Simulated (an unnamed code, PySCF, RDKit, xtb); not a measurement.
# GeN3H6Cl: ranking a sample of isomers, part 3 of 3

A sample of isomers of GeN3H6Cl is drawn. Aim: find which of them has the lowest free energy at 298.15 K, then its properties. The sample is small against all isomers, and the most stable one of this formula need not be in it. One structure proposed beforehand is put among the starts (marked given), to see whether the search confirms or beats it.

xtb, the unnamed code and PySCF; isolated molecules. The steps go on from the part before.

### Step 18. The triplet at the same geometry (PBE0/def2-SVPD)

Input file input.yaml:

```yaml
basis:
  gaussian: {orbitals: def2-SVPD}
crystal:
  periodic: [false, false, false]
  atoms:
    - {symbol: Cl, position_ang: [1.161129, 1.514744, 0.177138]}
    - {symbol: Ge, position_ang: [-0.755040, 1.253080, -0.822288]}
    - {symbol: "N", position_ang: [-0.644453, -0.444380, -1.469759]}
    - {symbol: "N", position_ang: [-0.860963, 2.723343, -1.889472]}
    - {symbol: "N", position_ang: [-2.234196, 1.289427, 0.205516]}
    - {symbol: H, position_ang: [-1.354594, -0.701511, -2.149593]}
    - {symbol: H, position_ang: [0.274637, -0.706201, -1.813544]}
    - {symbol: H, position_ang: [0.017279, 3.001127, -2.317159]}
    - {symbol: H, position_ang: [-1.597405, 2.705145, -2.589443]}
    - {symbol: H, position_ang: [-2.437387, 2.178030, 0.652098]}
    - {symbol: H, position_ang: [-2.328404, 0.524872, 0.866525]}
magnetization: {spin_polarized: true, initial_magnetization: 2}
hamiltonian: {xc: {name: PBE0}}
```

Command:

```bash
$ dft run input.yaml --threads 2 --pin off --max-ram 5220MiB --events-out events.jsonl --progress --plain --runs-dir runs
```

The program printed, cut to the lines that bear on the results:

```text
Warning: RAYON_NUM_THREADS=2 ignored (pool sized by the plan → 2); use --threads N
Functional definition: PBE0
  name "PBE0"
[...]
1639 factors; their error is unknown
[...]
mean field -73575.74536513 eV, -2703.8587707372 hartree, gradient 1.1e-5 eV, S^2 2.015977; 7 other end points of the search recorded, 0 dependent functions left out
reference -73575.74541242 eV, -2703.8587724750 hartree; 39, 37 occupied and 134, 136 virtual orbitals, 1639 factors
Total energy: -73575.74541242 eV, -2703.8587724750 hartree
```

Run time: 13 s. Hardware: 2 threads of AMD EPYC 9R45 (Zen 5), shared host; peak memory 0.81 GiB.

It lies 5.72 eV above the singlet.

### Step 19. Results

The summary covers parts 1 to 3.

```
                                           quantity                                                                  value
                             lowest structure found                                   [NH2][Ge]([NH2])([NH2])[Cl], singlet
                                      next finalist         [NH2][Ge]([NH2])([NH2])[Cl], singlet, 0.2 kcal/mol higher in G
          share at equilibrium, among the finalists                                                                 60.0 %
                                             funnel  4 starts, 4 minima at GFN2-xTB, 6 screening runs, 3 relaxed, 3 ranked
                     dipole moment (PBE0/def2-SVPD)                                                                 2.52 D
                       HOMO energy (PBE0/def2-SVPD)                                                               -7.42 eV
                       LUMO energy (PBE0/def2-SVPD)                                                               -0.18 eV
                     HOMO–LUMO gap (PBE0/def2-SVPD)                                                                7.24 eV
         lowest excitation (TD-CAM-B3LYP/def2-SVPD)                                                    6.24 eV (f = 0.060)
       strongest of the states computed, same level                                                    7.73 eV (f = 0.083)
lowest triplet excitation, same level, Tamm-Dancoff                                                                5.80 eV
                         vertical ionisation energy                                                                9.42 eV
                         vertical electron affinity                     -1.00 eV (unbound: the value depends on the basis)
                      vertical triplet less singlet                                                               +5.72 eV
```

The search ends on `[NH2][Ge]([NH2])([NH2])[Cl]`. The next finalist is drawn with the same bonds. At 0.2 kcal/mol the two aren't resolved. GFN2-xTB, HF/STO-3G, r2SCAN-D4/def2-SVP, PBE0-D4/def2-SVP, HF/def2-SVP and MP2/def2-SVP already put its bonding pattern lowest among the structures in one piece. Lowest found is not proven lowest: the search is finite, and each finalist counts with one conformer. Only 2 drawn patterns were tried, so whole families of isomers are missing, and the result ranks this sample alone. The lowest isomer need not be the one that is made and kept in a bottle, which depends on barriers.
